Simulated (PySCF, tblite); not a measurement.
# C₃H₂F₂Se: geometry, infrared bands, NMR shifts and spin-spin couplings

Aim: predict the infrared bands, NMR shifts and spin-spin couplings of C₃H₂F₂Se (`FC1=C(F)[Se]C1`).

The runs use tblite 0.8.0 and PySCF 2.14.0, with density-fitted response routines of our own; the level of theory stands in each step. All values are computed, except where a source is named. Atoms count from 0, in the outputs and in this text.

### 1 The molecule as given

8 atoms, charge 0, multiplicity 1; geometry from: force field or distance geometry start.

Bonds of the start (Å): F0–C1 1.36, C1–C2 1.40, C2–F3 1.34, C2–Se4 1.95, Se4–C5 1.82, C5–C1 1.49, C5–H6 1.11, C5–H7 1.11.

### 2 Relaxing the molecule with GFN2-xTB

Job settings and geometry (Å):

```
{"job": {"kind": "relax", "xc": "GFN2-xTB", "basis": "xTB"}, "charge": 0, "multiplicity": 1}
F      1.030800     1.805300     0.129600
C      0.441600     0.586300     0.033200
C      0.983600    -0.704800    -0.024000
F      2.252200    -1.150000    -0.040500
Se    -0.723100    -1.649100    -0.110800
C     -0.983400     0.146800    -0.013500
H     -1.481900     0.544200    -0.922300
H     -1.510800     0.430800     0.923700
```

Command:

```bash
$ OMP_NUM_THREADS=1 python probes_run.py task.json out
```

One launch serves the whole session: the jobs run in the order shown.

Log:

```text
step      E/eV     max force
  0    -544.19288    4.346
  1    -544.58953    1.609
  2    -544.68715    0.858
  3    -544.72998    0.493
  4    -544.74853    0.509
  5    -544.76089    0.390
  6    -544.76862    0.273
  7    -544.77206    0.194
  8    -544.77332    0.105
  9    -544.77395    0.076
 10    -544.77428    0.069
 11    -544.77448    0.035
 12    -544.77459    0.032
 13    -544.77465    0.019
 14    -544.77470    0.022
 15    -544.77473    0.017
 16    -544.77474    0.010
```

The steps of the relaxation:

```tsv
step	energy from step 0 (eV)	largest force (eV/Å)
0	0.0000	4.3457
1	-0.3967	1.6092
2	-0.4943	0.8581
3	-0.5371	0.4933
4	-0.5557	0.5086
5	-0.5680	0.3896
6	-0.5757	0.2734
7	-0.5792	0.1938
8	-0.5804	0.1052
9	-0.5811	0.0758
10	-0.5814	0.0689
11	-0.5816	0.0352
12	-0.5817	0.0322
13	-0.5818	0.0192
14	-0.5818	0.0222
15	-0.5819	0.0175
16	-0.5819	0.0101
```

Distances of close pairs at the start and the end, largest changes first:

```tsv
bond	before (Å)	after (Å)	change (Å)
Se4–C5	1.817	1.992	+0.175
C1–C2	1.401	1.329	-0.072
C2–Se4	1.952	1.923	-0.030
C2–F3	1.345	1.321	-0.024
C5–H7	1.112	1.089	-0.024
C5–H6	1.110	1.089	-0.021
F0–C1	1.357	1.336	-0.021
C1–C5	1.492	1.496	+0.004
```

The end geometry stands in the next job.

### 3 Infrared spectrum with GFN2-xTB

Job settings and geometry (Å):

```
{"job": {"kind": "ir", "xc": "GFN2-xTB", "basis": "xTB"}, "charge": 0, "multiplicity": 1}
F      0.999419     1.721203     0.118819
C      0.455940     0.503500     0.035220
C      1.012022    -0.702110    -0.029353
F      2.261394    -1.130186    -0.035269
Se    -0.617355    -1.718862    -0.117070
C     -1.014694     0.229871    -0.005844
H     -1.528657     0.606361    -0.888554
H     -1.559012     0.499635     0.897486
```

Log:

```text
mode    cm-1     km/mol
  1     178.4      5.63
  2     229.1      8.10
  3     305.4      1.78
  4     312.4      0.62
  5     400.1     10.47
  6     408.8      0.79
  7     595.5     13.04
  8     654.0      6.19
  9     780.7      6.78
 10     873.2    123.13
 11     991.3      1.32
 12    1070.0     18.09
 13    1145.3    231.53
 14    1246.8    129.83
 15    1394.1      4.65
 16    1744.0    108.37
 17    2991.8      2.73
 18    2994.3      3.00
```

Hardware: 1 thread of Intel Xeon Platinum 8375C at 2.90GHz, shared host.

Which atoms move in the most intense modes:

```tsv
cm⁻¹	km/mol	atoms
229	8.1	F3 62 %, F0 23 %, Se4 14 %
400	10.5	Se4 37 %, F0 34 %, C1 13 %, C5 11 %
596	13.0	C5 52 %, F0 14 %
873	123.1	C2 44 %, F0 26 %, C5 17 %
1070	18.1	H6 37 %, H7 37 %, C5 18 %
1145	231.5	C2 39 %, C1 25 %, F3 23 %, C5 11 %
1247	129.8	C1 64 %, C5 14 %, F0 11 %
1744	108.4	C2 49 %, C1 47 %
```

### 4 NMR shieldings: PBE0/pcSseg-1

Settings changed since step 3:

```diff
@@ -1,2 +1,2 @@
-{"job": {"kind": "ir", "xc": "GFN2-xTB", "basis": "xTB"}, "charge": 0, "multiplicity": 1}
+{"job": {"kind": "nmr", "xc": "PBE0", "basis": "pcSseg-1"}, "charge": 0, "multiplicity": 1}
 F      0.999419     1.721203     0.118819
```

With the program's defaults for keys left out, this is: GIAO PBE0/pcSseg-1 NMR shielding, non-relativistic, gas phase.

Log:

```text
coarse grid: 38416 points
cycle   1  E = -2715.7414346076  dE =  5.637e-03  |g| = 8.382e-01  |ddm| = 2.964e+00
cycle   2  E = -2715.6890536851  dE =  5.238e-02  |g| = 8.862e-01  |ddm| = 8.863e-01
cycle   3  E = -2715.7869081832  dE = -9.785e-02  |g| = 2.459e-01  |ddm| = 7.141e-01
cycle   4  E = -2715.7964333142  dE = -9.525e-03  |g| = 4.880e-02  |ddm| = 1.749e-01
cycle   5  E = -2715.7966811476  dE = -2.478e-04  |g| = 1.886e-02  |ddm| = 4.566e-02
cycle   6  E = -2715.7967605218  dE = -7.937e-05  |g| = 4.361e-03  |ddm| = 1.832e-02
cycle   7  E = -2715.7967638636  dE = -3.342e-06  |g| = 1.690e-03  |ddm| = 5.272e-03
final grid: 80656 points
cycle   8  E = -2715.7967129006  dE =  1.493e-06  |g| = 2.958e-03  |ddm| = 4.586e-03
cycle   9  E = -2715.7967078590  dE =  5.042e-06  |g| = 5.356e-03  |ddm| = 7.702e-03
cycle  10  E = -2715.7967151935  dE = -7.334e-06  |g| = 4.264e-04  |ddm| = 4.881e-03
cycle  11  E = -2715.7967152363  dE = -4.279e-08  |g| = 4.533e-05  |ddm| = 3.711e-04
cycle  12  E = -2715.7967152367  dE = -4.229e-10  |g| = 1.368e-05  |ddm| = 4.831e-05
converged SCF energy = -2715.7967152367

GIAO shielding tensors (ppm)
atom      isotropic    diamagn.    paramagn.     s11        s22        s33       span
  0 F      271.714     471.280    -199.567    163.961    282.687    368.493    204.532
  1 C       69.225     249.600    -180.375     11.332     67.997    128.347    117.015
  2 C       40.301     252.134    -211.833    -20.744     54.870     86.778    107.522
  3 F      280.722     470.139    -189.417    205.187    301.761    335.217    130.030
  4 Se    1372.320    2997.684   -1625.364    509.048   1598.415   2009.496   1500.447
  5 C      155.514     249.540     -94.025    140.893    152.154    173.496     32.603
  6 H       28.208      28.107       0.101     23.391     25.579     35.654     12.263
  7 H       28.212      28.112       0.101     23.400     25.578     35.658     12.258
```

Wall time 16 s (1 thread of Intel Xeon Platinum 8375C at 2.90GHz, shared host); peak memory 0.7 GiB.

Shifts follow as δ = σ(reference) − σ, with reference shieldings (ppm) from runs at the same level and on the same kind of geometry: ¹H TMS 31.72, ¹³C TMS 186.9, ¹⁹F CFCl3 170.9, ⁷⁷Se Me2Se 1758. The references are single molecules in the gas phase, so shifts against H2O, NH3, PH3, H3PO4 or CFCl3 are not on the usual liquid scales and can be off by tens of ppm. Atoms listed in one row are averaged.

```tsv
atoms	environment	σ (ppm)	δ (ppm)
C2	fully substituted alkene carbon	40.3	146.6
C1	fully substituted alkene carbon	69.2	117.7
C5	allylic sp3 CH2 bonded to Se	155.5	31.4
H6, H7	hydrogen on an allylic sp3 CH2 bonded to Se	28.21	3.51
F0	vinylic fluorine	271.7	-100.8
F3	vinylic fluorine	280.7	-109.8
Se4	selenium bonded to 2 C, in a 4-membered ring	1372	386
```

The run also stored atomic charges by several schemes (e):

```tsv
atoms	Mulliken	IAO	Hirshfeld	ESP fit
F0	-0.25	-0.25	-0.08	-0.11
C1	0.20	0.20	0.04	0.15
C2	0.19	0.10	0.02	-0.04
F3	-0.23	-0.22	-0.06	-0.02
Se4	-0.05	0.19	0.06	0.00
C5	-0.22	-0.37	-0.08	-0.40
```

Mayer bond orders: F0–C1 0.98, C1–C2 1.65, C2–F3 1.00, C2–Se4 1.02, Se4–C5 1.00, C5–C1 1.02.

Ring of atoms C1, C2, Se4, C5: NICS(0) -19.3, NICS(1) -4.6, NICS(1)zz -4.5 ppm (means of both faces).

Orbitals, density, ELF and potential are computed afterwards from the orbital file.

Frontier orbitals at PBE0/pcSseg-1, with the share of their density that lies nearest to each atom:

```tsv
orbital	energy (eV)	lies on
HOMO	-6.41	Se4 58 %; C1 20 %; C2 10 %
LUMO	-1.09	Se4 58 %; C5 17 %; C2 12 %
```

ELF in a plane through or near 6 of the atoms.

Values, 10 rows by 14 columns:
```
0.00 0.00 0.00 0.00 0.00 0.00 0.00 0.00 0.00 0.00 0.00 0.00 0.00 0.00
0.00 0.00 0.00 0.00 0.00 0.00 0.02 0.02 0.00 0.00 0.00 0.00 0.00 0.00
0.00 0.00 0.00 0.00 0.01 0.38 0.74 0.71 0.26 0.00 0.00 0.00 0.00 0.00
0.00 0.00 0.00 0.00 0.00 0.35 0.75 0.77 0.10 0.01 0.01 0.00 0.00 0.00
0.00 0.00 0.09 0.63 0.22 0.39 0.22 0.36 0.62 0.31 0.06 0.00 0.00 0.00
0.00 0.00 0.26 0.50 0.78 0.60 0.50 0.43 0.56 0.66 0.14 0.01 0.00 0.00
0.00 0.00 0.12 0.68 0.21 0.72 0.52 0.21 0.79 0.23 0.03 0.00 0.00 0.00
0.00 0.00 0.00 0.00 0.02 0.41 0.23 0.50 0.56 0.08 0.00 0.00 0.00 0.00
0.00 0.00 0.00 0.00 0.01 0.19 0.70 0.79 0.49 0.04 0.00 0.00 0.00 0.00
0.00 0.00 0.00 0.00 0.00 0.00 0.04 0.06 0.02 0.00 0.00 0.00 0.00 0.00
```
The map spans 10.2 Å across and 9.1 Å up, centred on the molecule. Atoms in the plane (x, y in Å): F0 (-0.3, 2.0), C1 (-0.2, 0.6), C2 (-1.2, -0.3), F3 (-2.5, -0.3), Se4 (0.0, -1.8), C5 (1.0, -0.1).

On the surface of density 0.002 e/bohr³ the electrostatic potential runs from -0.60 V near Se4 to 1.22 V near H7.

### 5 Spin-spin couplings: B3LYP/pcSseg-1+pcJ-1

Settings changed since step 4:

```diff
@@ -1,2 +1,2 @@
-{"job": {"kind": "nmr", "xc": "PBE0", "basis": "pcSseg-1"}, "charge": 0, "multiplicity": 1}
+{"job": {"kind": "j", "xc": "B3LYP", "basis": "pcJ-1"}, "charge": 0, "multiplicity": 1}
 F      0.999419     1.721203     0.118819
```

With the program's defaults for keys left out, this is: B3LYP/pcJ-1 Se:pcSseg-1 indirect spin-spin coupling, non-relativistic, gas phase.

Log:

```text
coarse grid: 38416 points
cycle   1  E = -2716.4142780196  dE = -4.152e-02  |g| = 8.975e-01  |ddm| = 2.875e+00
cycle   2  E = -2716.3393469847  dE =  7.493e-02  |g| = 1.016e+00  |ddm| = 9.651e-01
cycle   3  E = -2716.4619834473  dE = -1.226e-01  |g| = 2.838e-01  |ddm| = 7.840e-01
cycle   4  E = -2716.4741754555  dE = -1.219e-02  |g| = 6.292e-02  |ddm| = 2.008e-01
cycle   5  E = -2716.4746379704  dE = -4.625e-04  |g| = 2.874e-02  |ddm| = 6.317e-02
cycle   6  E = -2716.4748207826  dE = -1.828e-04  |g| = 5.569e-03  |ddm| = 2.554e-02
cycle   7  E = -2716.4748259210  dE = -5.138e-06  |g| = 2.287e-03  |ddm| = 6.850e-03
final grid: 80656 points
cycle   8  E = -2716.4747384861  dE =  3.400e-06  |g| = 4.279e-03  |ddm| = 6.268e-03
cycle   9  E = -2716.4747257416  dE =  1.274e-05  |g| = 8.275e-03  |ddm| = 1.137e-02
cycle  10  E = -2716.4747433151  dE = -1.757e-05  |g| = 7.085e-04  |ddm| = 7.366e-03
cycle  11  E = -2716.4747434317  dE = -1.166e-07  |g| = 8.437e-05  |ddm| = 5.948e-04
cycle  12  E = -2716.4747434330  dE = -1.380e-09  |g| = 2.478e-05  |ddm| = 8.122e-05
cycle  13  E = -2716.4747434331  dE = -1.010e-10  |g| = 1.287e-06  |ddm| = 1.578e-05
converged SCF energy = -2716.4747434331

Indirect spin-spin couplings (Hz)
  i      j    bonds     total        FC       PSO       DSO        SD
  0 F    1 C    1   -393.442  -385.983    -7.476     1.043    -1.026
  0 F    2 C    2     -1.989    16.649   -30.768    -0.001    12.131
  0 F    3 F    3      1.189     9.065   -36.669    -0.406    29.198
  0 F    5 C    2     16.493    16.016    -2.168    -0.013     2.658
  0 F    6 H    3     -3.187    -5.506     2.268    -0.424     0.474
  0 F    7 H    3     -3.181    -5.499     2.267    -0.421     0.473
  1 C    2 C    1    107.244   108.959    -7.191     0.501     4.975
  1 C    3 F    2     -9.450    12.349   -33.877    -0.065    12.143
  1 C    5 C    1     53.824    54.288    -1.512     0.395     0.652
  1 C    6 H    2     -8.245    -8.592     0.051     0.184     0.111
  1 C    7 H    2     -8.236    -8.582     0.051     0.183     0.111
  2 C    3 F    1   -448.900  -413.941   -29.007     1.191    -7.143
  2 C    5 C    2     10.015     9.679     0.218     0.136    -0.018
  2 C    6 H    3      9.629     9.580     0.265    -0.176    -0.040
  2 C    7 H    3      9.667     9.619     0.266    -0.178    -0.040
  3 F    5 C    3      9.250    12.833    -3.832    -0.384     0.633
  3 F    6 H    4     12.781    14.022     0.450    -1.619    -0.072
  3 F    7 H    4     12.818    14.058     0.454    -1.620    -0.073
  5 C    6 H    1    161.943   160.073     0.222     1.203     0.445
  5 C    7 H    1    161.990   160.121     0.221     1.202     0.446
  6 H    7 H    2    -11.558   -12.844     2.665    -1.713     0.334
```

Wall time 33 s (1 thread of Intel Xeon Platinum 8375C at 2.90GHz, shared host); peak memory 0.89 GiB.

A choice of the couplings up to four bonds, sorted by the number of bonds, with means over like pairs; isotopes 13C, 19F, 1H:

```tsv
pair	bonds	J (Hz)	Fermi contact (Hz)	dihedral (°)
C2–F3	1	-448.9	-413.9	–
F0–C1	1	-393.4	-386.0	–
C5–H6	1	162.0	160.1	–
C1–C2	1	107.2	109.0	–
C1–C5	1	53.8	54.3	–
F0–C5	2	16.5	16.0	–
H6–H7	2	-11.6	-12.8	–
C2–C5	2	10.0	9.7	–
C1–F3	2	-9.4	12.3	–
C1–H6	2	-8.2	-8.6	–
F0–C2	2	-2.0	16.6	–
C2–H6	3	9.6	9.6	–
F3–C5	3	9.2	12.8	–
F0–H6	3	-3.2	-5.5	65
F0–F3	3	1.2	9.1	0
F3–H6	4	12.8	14.0	–
```

The response was solved for the nuclei of C, F, H alone, so couplings that need other nuclei can be missing.

Shifts (PBE0/pcSseg-1, unscaled) and these couplings together give the proton spectrum at 400 MHz below.

¹H NMR δ 3.51 (dd, J = 12.8, 3.2 Hz, 2H). The letters are first-order; like nuclei with unlike couplings give more lines.

### 6 Outcome

```
                                                              quantity                     value
                             strongest single infrared mode (GFN2-xTB)     1145 cm⁻¹, 232 km/mol
                                          zero-point energy (GFN2-xTB)             26.2 kcal/mol
                                ¹³C shifts against TMS (PBE0/pcSseg-1)    146.6, 117.7, 31.4 ppm
¹H shifts against TMS (PBE0/pcSseg-1, means over atoms taken as alike)                  3.51 ppm
                              ¹⁹F shifts against CFCl3 (PBE0/pcSseg-1)        -100.8, -109.8 ppm
                             ⁷⁷Se shifts against Me2Se (PBE0/pcSseg-1)                   386 ppm
                                 surface potential, least and greatest        -0.60 V and 1.22 V
                  largest coupling of the table (B3LYP/pcSseg-1+pcJ-1)  ¹J(C,F) C2–F3, -448.9 Hz
```

In words: Over 16 steps the energy fell by 0.582 eV; of the close pairs, Se4–C5 changed most, 1.817 to 1.992 Å. No mode is imaginary among the 18: a minimum at this level. The strongest single mode, at 1145 cm⁻¹, moves mainly C2, C1 and F3. GFN2-xTB is a fitted tight-binding method: band positions and strengths are rough. Its intensities can rank the bands wrongly. At PBE0/pcSseg-1: The largest span, 1500 ppm, is at Se4, where the paramagnetic term is -1625 ppm. By nearest atom (PBE0/pcSseg-1), the HOMO sits on Se4 58 %; C1 20 % and the LUMO on Se4 58 %; C5 17 %. Of the pairs tabulated at B3LYP/pcSseg-1+pcJ-1, C2–F3 couples most strongly (-448.9 Hz; Fermi contact -413.9 Hz). Density functionals describe couplings to fluorine poorly, F–F couplings above all, so those rows are rough. Spin-orbit coupling is left out, which matters for shieldings and couplings at and beside the heavy atoms.
